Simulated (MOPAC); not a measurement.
# CH5FN2Si (SMILES [H]/N=C\[SiH](N)F), step by step

Aim: a structure relaxation (singlet CH5FN2Si, PM6-DH2), then a structure relaxation (singlet CH5FN2Si, PM6-DH2), then a calculation of the kind “saddle” (singlet CH5FN2Si, PM6-DH2), then a transition-state search (singlet CH5FN2Si, PM6-DH2), then vibrational wavenumbers (singlet CH5FN2Si, PM6-DH2), then the intrinsic reaction coordinate (singlet CH5FN2Si, PM6-DH2) of CH5FN2Si. 

The results are computed with MOPAC 23.2.5.

10 further runs of the same task are left out: 10 set aside as unsound or not needed.

### 1 The molecule

CH5FN2Si: 10 atoms, total charge 0, spin state singlet. As SMILES, `[H]/N=C\[SiH](N)F`. The coordinates come from a GFN2-xTB relaxation. This is one conformer, not always the lowest. The run starts from this shape.

Bond lengths: N1–C2 1.259 Å, C2–Si3 1.901 Å, Si3–N4 1.708 Å, Si3–F5 1.625 Å, N1–H6 1.021 Å, C2–H7 1.089 Å, Si3–H8 1.449 Å, N4–H9 1.006 Å, N4–H10 1.006 Å. Some angles: N1–C2–Si3 127.9°, C2–Si3–N4 107.4°, C2–Si3–F5 105.2°, N4–Si3–F5 113.6°, N1–C2–H7 114.4°, Si3–C2–H7 117.7°, C2–N1–H6 114.7°, C2–Si3–H8 115.9°, N4–Si3–H8 110.5°, F5–Si3–H8 104.3°.

### 2 A structure relaxation at PM6-DH2 (run 1)

Input file run.mop:

```
PM6-DH2 SINGLET GNORM=0.2 CYCLES=200 AUX(PRECISION=9) THREADS=1
CH5FN2Si, PM6-DH2
N=C[SiH](N)F
N 0.180500 1 1.757780 1 1.508050 1
C 0.465970 1 0.598850 1 1.108680 1
Si -0.517810 1 -0.496590 1 -0.093080 1
N 0.554240 1 -0.993710 1 -1.326840 1
F -1.733380 1 0.439970 1 -0.626370 1
H -0.685270 1 2.140710 1 1.125200 1
H 1.386340 1 0.192970 1 1.526060 1
H -1.181840 1 -1.642810 1 0.494700 1
H 1.298860 1 -0.399970 1 -1.651750 1
H 0.232400 1 -1.597200 1 -2.064660 1
```

Command:

```bash
$ mopac run.mop
```

run.out:

```text
MOPAC v23.2.5
PM6-DH2 CALCULATION RESULTS
[...]
 *  GNORM      - EXIT WHEN GRADIENT NORM DROPS BELOW 0.200
[...]
           Empirical Formula: C H5 N2 Si F  =    10 atoms
      MOLECULAR POINT GROUP   :   C1
[...]
          *                 WARNING                   *
          *                                           *
[...]
          *              END OF WARNING               *
          *                                           *
[...]
 CYCLE:     1 TIME:   0.008 TIME LEFT:  2.00D  GRAD.:    91.132 HEAT: -84.18740
[...]
 CYCLE:    56 TIME:   0.008 TIME LEFT:  2.00D  GRAD.:     0.173 HEAT: -89.28981
[...]
     SCF FIELD WAS ACHIEVED
[...]
          FINAL HEAT OF FORMATION =        -89.28981 KCAL/MOL =    -373.58858 KJ/MOL
          COSMO AREA              =        121.68 SQUARE ANGSTROMS
          COSMO VOLUME            =        110.08 CUBIC ANGSTROMS
          GRADIENT NORM           =          0.17264          =       0.05459 PER ATOM
          IONIZATION POTENTIAL    =          9.103616 EV
          HOMO LUMO ENERGIES (EV) =         -9.104 -0.075
          NO. OF FILLED LEVELS    =         15
          MOLECULAR WEIGHT        =         92.1478         POINT GROUP:  C1
[...]
 DIPOLE           X         Y         Z       TOTAL
 POINT-CHG.     1.533    -2.818    -1.190     3.422
 HYBRID        -0.312     0.823    -1.587     1.814
 SUM            1.222    -1.995    -2.777     3.631
[...]
 * JOB ENDED NORMALLY *
[...]
```

Wall time 0.21 s (1 thread of Arm Neoverse V1, shared host).

Steps, from the record of the run:

```
step  energy from the first frame kept (eV)  largest force (eV/Å)
   0                                 0.0000                2.5574
   3                                -0.1150                0.5925
   6                                -0.1404                0.6219
   9                                -0.1738                0.3392
  12                                -0.1894                0.1371
  15                                -0.1938                0.0325
  18                                -0.1943                0.0321
  21                                -0.1958                0.0534
  24                                -0.1985                0.0452
  27                                -0.2056                0.1674
  30                                -0.2086                0.5454
  33                                -0.2166                0.0671
  36                                -0.2189                0.0369
  39                                -0.2199                0.0329
  42                                -0.2204                0.0261
  45                                -0.2208                0.0824
  48                                -0.2211                0.0111
  51                                -0.2212                0.0091
  54                                -0.2213                0.0072
  55                                -0.2213                0.0040
```

After the run. Bond lengths: N1–C2 1.287 Å, C2–Si3 1.866 Å, Si3–N4 1.705 Å, Si3–F5 1.580 Å, N1–H6 1.020 Å, C2–H7 1.128 Å, Si3–H8 1.444 Å, N4–H9 1.011 Å, N4–H10 1.013 Å. Some angles: N1–C2–Si3 137.8°, C2–Si3–N4 109.5°, C2–Si3–F5 107.5°, N4–Si3–F5 114.2°, N1–C2–H7 115.0°, Si3–C2–H7 107.2°, C2–N1–H6 118.4°, C2–Si3–H8 110.9°, N4–Si3–H8 109.3°, F5–Si3–H8 105.4°.

### 3 Base: a structure relaxation at PM6-DH2 (run 2)

Input file input.mop:

```
PM6-DH2 GNORM=0.2 CYCLES=200 SINGLET THREADS=1 AUX(PRECISION=6)
CH5FN2Si, PM6-DH2

N 0.180500 1 1.757780 1 1.508050 1
C 0.465970 1 0.598850 1 1.108680 1
Si -0.517810 1 -0.496590 1 -0.093080 1
N 0.554240 1 -0.993710 1 -1.326840 1
F -1.733380 1 0.439970 1 -0.626370 1
H -0.685270 1 2.140710 1 1.125200 1
H 0.853084 1 2.200979 1 2.191780 1
H -1.181840 1 -1.642810 1 0.494700 1
H 1.298860 1 -0.399970 1 -1.651750 1
H 0.232400 1 -1.597200 1 -2.064660 1
```

Command:

```bash
$ mopac input.mop
```

input.out:

```text
MOPAC v23.2.5
PM6-DH2 CALCULATION RESULTS
[...]
 *  GNORM      - EXIT WHEN GRADIENT NORM DROPS BELOW 0.200
[...]
           Empirical Formula: C H5 N2 Si F  =    10 atoms
      MOLECULAR POINT GROUP   :   C1
[...]
          *                 WARNING                   *
          *                                           *
[...]
          *              END OF WARNING               *
          *                                           *
[...]
 CYCLE:     1 TIME:   0.008 TIME LEFT:  2.00D  GRAD.:   116.312 HEAT: -58.02828
[...]
 CYCLE:   115 TIME:   0.000 TIME LEFT:  2.00D  GRAD.:     0.195 HEAT: -79.96063
[...]
     SCF FIELD WAS ACHIEVED
[...]
          FINAL HEAT OF FORMATION =        -79.96063 KCAL/MOL =    -334.55529 KJ/MOL
          COSMO AREA              =        121.28 SQUARE ANGSTROMS
          COSMO VOLUME            =        106.51 CUBIC ANGSTROMS
          GRADIENT NORM           =          0.19486          =       0.06162 PER ATOM
          IONIZATION POTENTIAL    =          8.023620 EV
          HOMO LUMO ENERGIES (EV) =         -8.024  0.194
          NO. OF FILLED LEVELS    =         15
          MOLECULAR WEIGHT        =         92.1478         POINT GROUP:  C1
[...]
 DIPOLE           X         Y         Z       TOTAL
 POINT-CHG.     3.330     1.478     1.880     4.099
 HYBRID         0.134     1.480    -0.892     1.733
 SUM            3.464     2.958     0.988     4.661
[...]
 * JOB ENDED NORMALLY *
[...]
```

Wall time 0.43 s (1 thread of Arm Neoverse V1, shared host).

Step by step:

```
step  energy from the first frame kept (eV)  largest force (eV/Å)
   0                                 0.0000                3.8171
   5                                -0.4494                1.1572
  10                                -0.6280                0.4406
  15                                -0.8039                0.9009
  20                                -0.8343                0.1430
  25                                -0.8567                0.2317
  30                                -0.8780                0.2683
  35                                -0.8856                0.0855
  40                                -0.8916                0.0620
  45                                -0.9013                0.0594
  50                                -0.9067                0.0934
  55                                -0.9127                0.1687
  60                                -0.9165                0.3354
  65                                -0.9215                0.0619
  70                                -0.9267                0.3805
  75                                -0.9381                0.1599
  80                                -0.9452                0.1698
  85                                -0.9470                0.0392
  90                                -0.9496                0.1016
  95                                -0.9506                0.0331
 100                                -0.9509                0.0195
 105                                -0.9510                0.0157
 110                                -0.9510                0.0169
 114                                -0.9511                0.0042
```

After the run. Bond lengths: N1–C2 1.269 Å, C2–Si3 1.736 Å, Si3–N4 1.706 Å, Si3–F5 1.584 Å, N1–H6 1.015 Å, N1–H7 1.015 Å, Si3–H8 1.442 Å, N4–H9 1.012 Å, N4–H10 1.007 Å. Some angles: N1–C2–Si3 174.0°, C2–Si3–N4 112.5°, C2–Si3–F5 107.0°, N4–Si3–F5 113.9°, C2–N1–H6 123.9°, C2–N1–H7 123.0°, C2–Si3–H8 113.2°, N4–Si3–H8 106.3°, F5–Si3–H8 103.7°, Si3–N4–H9 122.3°.

### 4 A calculation of the kind “saddle” at PM6-DH2 (run 3)

Input file mol.mop:

```
PM6-DH2 SADDLE XYZ AUX(PRECISION=6) THREADS=1
job CH5FN2Si

N      0.434881     1.808568     1.426106
C      0.243536     0.556357     1.201352
Si    -0.544607    -0.507299    -0.114052
N      0.571302    -0.776123    -1.374154
F     -1.875996     0.211009    -0.570635
H      0.095379     2.481441     0.739071
H      0.637650    -0.137243     1.998487
H     -0.962477    -1.776587     0.433299
H      1.284487    -0.129234    -1.682658
H      0.512048    -1.547859    -2.027983

N      0.386760     1.856902     1.561806
C     -0.002717     0.832832     0.922419
Si    -0.525655    -0.465749    -0.103684
N      0.609183    -0.832368    -1.323211
F     -1.956193    -0.070417    -0.656180
H      0.618538     2.742939     1.123562
H      0.493773     1.871218     2.570960
H     -0.762404    -1.695762     0.611604
H      0.732826    -1.770341    -1.682930
H      1.087495    -0.171950    -1.913462
```

Command:

```bash
$ mopac mol.mop
```

mol.out:

```text
MOPAC v23.2.5
PM6-DH2 CALCULATION RESULTS
[...]
           Empirical Formula: C H5 N2 Si F  =    10 atoms
      MOLECULAR POINT GROUP   :   C1
[...]
 GRADIENT NORM       0.200287
[...]
 GRADIENT NORM       3.221068
[...]
 GRADIENT NORM      40.550588
[...]
     SCF FIELD WAS ACHIEVED
[...]
          FINAL HEAT OF FORMATION =        -27.12855 KCAL/MOL =    -113.50584 KJ/MOL
          COSMO AREA              =        122.06 SQUARE ANGSTROMS
          COSMO VOLUME            =        107.80 CUBIC ANGSTROMS
          GRADIENT NORM           =          6.20616          =       1.96256 PER ATOM
          IONIZATION POTENTIAL    =          7.949929 EV
          HOMO LUMO ENERGIES (EV) =         -7.950  0.150
          NO. OF FILLED LEVELS    =         15
          MOLECULAR WEIGHT        =         92.1478         POINT GROUP:  C1
[...]
              NET ATOMIC CHARGES AND DIPOLE CONTRIBUTIONS
  ATOM NO.   TYPE          CHARGE      No. of ELECS.   s-Pop       p-Pop       d-Pop
    1          N          -0.373706        5.3737     1.57298     3.80073
    2          C          -0.376161        4.3762     1.24801     3.12815
    3         Si           0.361153        3.6388     1.03148     1.34757     1.25979
    4          N          -0.539277        5.5393     1.47119     4.06809
    5          F          -0.297302        7.2973     1.92957     5.36773
    6          H           0.220293        0.7797     0.77971
    7          H           0.487486        0.5125     0.51251
    8          H           0.036493        0.9635     0.96351
    9          H           0.243487        0.7565     0.75651
   10          H           0.237533        0.7625     0.76247
 DIPOLE           X         Y         Z       TOTAL
 POINT-CHG.     2.847    -0.480     2.355     3.726
[...]
 * JOB ENDED NORMALLY *
[...]
```

It took 2.9 s on 1 thread of Arm Neoverse V1, shared host.

### 5 Base: a transition-state search at PM6-DH2 (run 4)

Input file input.mop:

```
PM6-DH2 TS GNORM=0.1 CYCLES=150 THREADS=1 AUX(PRECISION=6)
CH5FN2Si

N      0.471293 +1     2.014919 +1     1.479379 +1
C      0.062077 +1     0.881820 +1     1.027103 +1
Si    -0.484746 +1    -0.420679 +1    -0.031133 +1
N      0.635262 +1    -0.779239 +1    -1.259853 +1
F     -1.917098 +1    -0.011753 +1    -0.555621 +1
H      0.630944 +1     2.859848 +1     0.921155 +1
H      0.358737 +1     1.202302 +1     2.459418 +1
H     -0.699196 +1    -1.627569 +1     0.739489 +1
H      0.804924 +1    -1.715984 +1    -1.596346 +1
H      1.075892 +1    -0.108726 +1    -1.869249 +1
```

Command:

```bash
$ mopac input.mop
```

input.out:

```text
MOPAC v23.2.5
PM6-DH2 CALCULATION RESULTS
[...]
 *  GNORM      - EXIT WHEN GRADIENT NORM DROPS BELOW 0.100
[...]
           Empirical Formula: C H5 N2 Si F  =    10 atoms
      MOLECULAR POINT GROUP   :   C1
[...]
          *                 WARNING                   *
          *                                           *
[...]
          *              END OF WARNING               *
          *                                           *
[...]
 CYCLE:     1 TIME:   0.070 TIME LEFT:  2.00D  GRAD.:    39.773 HEAT: -27.08883
[...]
 CYCLE:     9 TIME:   0.000 TIME LEFT:  2.00D  GRAD.:     0.098 HEAT: -26.18864
[...]
     SCF FIELD WAS ACHIEVED
[...]
          FINAL HEAT OF FORMATION =        -26.18864 KCAL/MOL =    -109.57326 KJ/MOL
          COSMO AREA              =        122.73 SQUARE ANGSTROMS
          COSMO VOLUME            =        108.21 CUBIC ANGSTROMS
          GRADIENT NORM           =          0.09795          =       0.03097 PER ATOM
          IONIZATION POTENTIAL    =          7.997991 EV
          HOMO LUMO ENERGIES (EV) =         -7.998  0.125
          NO. OF FILLED LEVELS    =         15
          MOLECULAR WEIGHT        =         92.1478         POINT GROUP:  C1
[...]
 DIPOLE           X         Y         Z       TOTAL
 POINT-CHG.     2.495    -1.039     2.121     3.436
 HYBRID        -0.092     1.327    -2.102     2.487
 SUM            2.404     0.287     0.018     2.421
[...]
 * JOB ENDED NORMALLY *
[...]
```

It took 0.14 s on 1 thread of Arm Neoverse V1, shared host.

Steps, from the record of the run:

```
step  energy from the first frame kept (eV)  largest force (eV/Å)
   0                                 0.0000                1.1791
   1                                 0.0397                0.1080
   2                                 0.0392                0.0256
   3                                 0.0391                0.0065
   4                                 0.0391                0.0049
   5                                 0.0391                0.0057
   6                                 0.0391                0.0043
   7                                 0.0390                0.0063
   8                                 0.0390                0.0026
```

After the run. Bond lengths: N1–C2 1.288 Å, C2–Si3 1.781 Å, Si3–N4 1.704 Å, Si3–F5 1.582 Å, N1–H6 1.015 Å, Si3–H8 1.445 Å, N4–H9 1.012 Å, N4–H10 1.009 Å. Some angles: N1–C2–Si3 163.5°, C2–Si3–N4 113.6°, C2–Si3–F5 107.6°, N4–Si3–F5 113.8°, C2–N1–H6 127.3°, C2–Si3–H8 108.7°, N4–Si3–H8 107.8°, F5–Si3–H8 104.7°, Si3–N4–H9 123.4°, Si3–N4–H10 125.9°. A long bond or contact: N1–H7 1.316 Å.

### 6 Base: the harmonic vibrations at PM6-DH2 (run 5)

Input file mol.mop:

```
PM6-DH2 THERMO FORCE AUX(PRECISION=9) THREADS=1
PM6-DH2 frequencies

N 0.486047 1 2.032405 1 1.487283 1
C 0.065152 1 0.902083 1 1.035463 1
Si -0.479146 1 -0.413843 1 -0.033649 1
N 0.628224 1 -0.789113 1 -1.272574 1
F -1.922998 1 -0.038285 1 -0.558879 1
H 0.668150 1 2.877549 1 0.956187 1
H 0.272124 1 1.165479 1 2.454089 1
H -0.675815 1 -1.605387 1 0.760644 1
H 0.757408 1 -1.723839 1 -1.639330 1
H 1.106113 1 -0.123150 1 -1.860601 1
```

Command:

```bash
$ mopac mol.mop
```

mol.out:

```text
MOPAC v23.2.5
PM6-DH2 CALCULATION RESULTS
[...]
           Empirical Formula: C H5 N2 Si F  =    10 atoms
      MOLECULAR POINT GROUP   :   C1
[...]
 DIPOLE           X         Y         Z       TOTAL
 POINT-CHG.    -0.647    -2.284     2.484     3.436
 HYBRID        -0.397     2.437    -0.305     2.487
 SUM           -1.044     0.152     2.179     2.421
          GRADIENT NORM =   0.10666
[...]
 FREQUENCY         -2185.96         C  2 -- H  7         -50.8% (-90.9%)     34.3%
[...]
 FREQUENCY           111.63         Si 3 -- N  4         +26.3% (277.6%)      0.9%
[...]
 FREQUENCY          2375.41         C  2 -- H  7         +49.2% ( 96.0%)     92.8%
[...]
 FREQUENCY          2717.32         N  1 -- H  6         +95.6% ( 99.1%)     99.7%
[...]
 FREQUENCY          2792.72         N  4 -- H  9         +63.3% ( 81.2%)     98.9%
[...]
 FREQUENCY          2836.82         N  4 -- H 10         +64.4% ( 79.1%)     98.7%
[...]
           FORCE CONSTANT IN CARTESIAN COORDINATES (Millidynes/A)
    ATOM   CHEMICAL       X               Y               Z
   NUMBER   SYMBOL  FORCE CONSTANT  FORCE CONSTANT  FORCE CONSTANT
      1       N       11.992335        3.214261        0.454449
      2       C       14.367004        0.448864        1.101619
      3      Si        6.640017        5.709008        6.783836
      4       N        5.192277        5.206291        4.526141
      5       F        0.454548        0.708964        2.890412
      6       H        2.164209        2.594639        0.102275
      7       H       -2.259563        3.018418        0.031446
      8       H        1.111488        1.953164        0.377067
      9       H        3.569470        0.530411        1.178854
     10       H        1.701590        2.868121        0.777274
[...]
 * JOB ENDED NORMALLY *
[...]
```

Run time: 0.22 s. Hardware: 1 thread of Arm Neoverse V1, shared host.

### 7 Base: a reaction path at PM6-DH2 (path step 0.2 angstrom) (run 6)

Input file ch5fn2si.mop:

```
PM6-DH2 IRC=1* CYCLES=60 X-PRIORITY=0.2 AUX(PRECISION=9) THREADS=1


N      0.486047 +1     2.032405 +1     1.487283 +1
C      0.065152 +1     0.902083 +1     1.035463 +1
Si    -0.479146 +1    -0.413843 +1    -0.033649 +1
N      0.628224 +1    -0.789113 +1    -1.272574 +1
F     -1.922998 +1    -0.038285 +1    -0.558879 +1
H      0.668150 +1     2.877549 +1     0.956187 +1
H      0.272124 +1     1.165479 +1     2.454089 +1
H     -0.675815 +1    -1.605387 +1     0.760644 +1
H      0.757408 +1    -1.723839 +1    -1.639330 +1
H      1.106113 +1    -0.123150 +1    -1.860601 +1
```

Command:

```bash
$ mopac ch5fn2si.mop
```

ch5fn2si.out:

```text
MOPAC v23.2.5
PM6-DH2 CALCULATION RESULTS
[...]
          CARTESIAN COORDINATES
    NO.       ATOM           X           Y           Z
     1         N          0.4860      2.0324      1.4873
     2         C          0.0652      0.9021      1.0355
     3        Si         -0.4791     -0.4138     -0.0336
     4         N          0.6282     -0.7891     -1.2726
     5         F         -1.9230     -0.0383     -0.5589
     6         H          0.6682      2.8775      0.9562
     7         H          0.2721      1.1655      2.4541
     8         H         -0.6758     -1.6054      0.7606
     9         H          0.7574     -1.7238     -1.6393
    10         H          1.1061     -0.1232     -1.8606
           Empirical Formula: C H5 N2 Si F  =    10 atoms
      MOLECULAR POINT GROUP   :   C1
[...]
          *                 WARNING                   *
          *                                           *
[...]
          *              END OF WARNING               *
          *                                           *
[...]
 DIPOLE           X         Y         Z       TOTAL
 POINT-CHG.    -0.647    -2.284     2.484     3.436
 HYBRID        -0.397     2.437    -0.305     2.487
 SUM           -1.044     0.152     2.179     2.421
          GRADIENT NORM =   0.13213
[...]
     POINT   POTENTIAL  +  ENERGY LOST   =   TOTAL      ERROR    REF%   MOVEMENT
       1     -26.18864      0.00000        -26.18864   0.00000     1   %  0.0000
[...]
     POINT   POTENTIAL  +  ENERGY LOST   =   TOTAL      ERROR    REF%   MOVEMENT
       1     -26.18865      0.00000        -26.18865   0.00000     1   %  0.0000
[...]
 * JOB ENDED NORMALLY *
[...]
```

Wall time 6.3 s (1 thread of Arm Neoverse V1, shared host).

Steps, from the record of the run:

```
step  energy from the first frame kept (eV)
   0                                 0.0000
   2                                 0.0013
   4                                 0.0030
   6                                 0.0052
   8                                 0.0093
  10                                 0.0186
  12                                 0.0352
  14                                 0.0614
  16                                 0.1084
  18                                 0.2677
  20                                 0.8881
  22                                 1.9987
  24                                 2.7356
  26                                 2.0048
  28                                 0.9275
  30                                 0.4305
  31                                 0.4038
```

### 8 Summary of results

| quantity | value |
| --- | --- |
| run 1, PM6-DH2: dipole moment | 3.63 D |
| run 1, PM6-DH2: HOMO energy | -9.10 eV |
| run 1, PM6-DH2: LUMO energy | -0.07 eV |
| run 1, PM6-DH2: HOMO–LUMO gap | 9.03 eV |
| run 1, PM6-DH2: heat of formation | -89.3 kcal/mol |
| base, run 2: dipole moment | 4.66 D |
| base, run 2: HOMO energy | -8.02 eV |
| base, run 2: LUMO energy | 0.19 eV |
| base, run 2: HOMO–LUMO gap | 8.22 eV |
| base, run 2: heat of formation | -80.0 kcal/mol |
| run 3, PM6-DH2: dipole moment | 2.87 D |
| run 3, PM6-DH2: HOMO energy | -7.95 eV |
| run 3, PM6-DH2: LUMO energy | 0.15 eV |
| run 3, PM6-DH2: HOMO–LUMO gap | 8.10 eV |
| run 3, PM6-DH2: heat of formation | -27.1 kcal/mol |
| base, run 4: dipole moment | 2.42 D |
| base, run 4: HOMO energy | -8.00 eV |
| base, run 4: LUMO energy | 0.12 eV |
| base, run 4: HOMO–LUMO gap | 8.12 eV |
| base, run 4: heat of formation | -26.2 kcal/mol |
| base, run 5: heat of formation | -26.2 kcal/mol |
| base, run 5: lowest harmonic wavenumber | 2186i cm⁻¹ (imaginary) |
| base, run 5: highest harmonic wavenumber | 2837 cm⁻¹ |
| base, run 6: heat of formation | -26.2 kcal/mol |

The optimisation (run 1, PM6-DH2) took 55 steps and changed the energy by -0.221 eV. The optimisation (base, run 2) took 114 steps and changed the energy by -0.951 eV. 1 mode is imaginary (lowest 2186i cm⁻¹): a first-order saddle point.
